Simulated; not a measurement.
# MgIr: the cost of one run

Computed with an electronic-structure code (DFT PBE, scalar-relativistic, plane waves, PAW, unless a step's input says otherwise).

## Step 1: Starting point

It takes space group Pmma (No. 51, orthorhombic). The conventional cell has a = 4.414 Å, b = 3.120 Å, c = 4.414 Å, α = 90.00°, β = 90.00°, γ = 90.00°. Mg (site symmetry mm2) is surrounded by 8 Ir at 2.70 to 2.71 Å and 6 Mg at 3.02 to 3.22 Å. Ir (site symmetry mm2) is surrounded by 8 Mg at 2.70 to 2.71 Å and 6 Ir at 3.01 to 3.23 Å.

As a file:

```cif
data_structure
_symmetry_space_group_name_H-M 'P 1'
_symmetry_Int_Tables_number 1
_cell_length_a 4.4140
_cell_length_b 3.1204
_cell_length_c 4.4142
_cell_angle_alpha 90.000
_cell_angle_beta 90.000
_cell_angle_gamma 90.000
_cell_volume 60.80
loop_
_atom_site_label
_atom_site_type_symbol
_atom_site_fract_x
_atom_site_fract_y
_atom_site_fract_z
_atom_site_occupancy
Mg1 Mg 0.75000 0.50000 0.76575 1
Mg2 Mg 0.25000 0.50000 0.23425 1
Ir1 Ir 0.25000 0.00000 0.73228 1
Ir2 Ir 0.75000 0.00000 0.26772 1
```

The structure comes from the Materials Project (structure only).

## Step 2: One atom moved

The change: atom 3 (Ir) moved by 0.37 Å.

input.yaml

```yaml
crystal:
  lattice:
    - [4.414035, 0.0, 0.0]
    - [0.0, 3.120437, 0.0]
    - [0.0, 0.0, 4.414186]
  atoms:
    - { symbol: Mg, position: [0.75, 0.5, 0.76575] }
    - { symbol: Mg, position: [0.25, 0.5, 0.23425] }
    - { symbol: Ir, position: [0.320008507, 0.066721424, 0.7418466173] }
    - { symbol: Ir, position: [0.75, 0.0, 0.267718] }
basis:
  ecutwfc: 420
kpoints:
  mp_grid: { grid: [8, 12, 8] }
hamiltonian:
  xc: pbe
scf:
  occupations: { method: gaussian, width: 0.1 }
output:
  forces: true
  stress: true
  eigenvalues: true
```

On the command line:

```console
$ dft run input.yaml --threads 1 --pin off --max-ram 1331MiB --backend cpu --events-out ev --progress --plain --runs-dir out
```

Q: Estimate wall time and peak memory on 1 thread of an x86-64 CPU, shared host.

About 25 s, with a peak of 0.88 GiB.
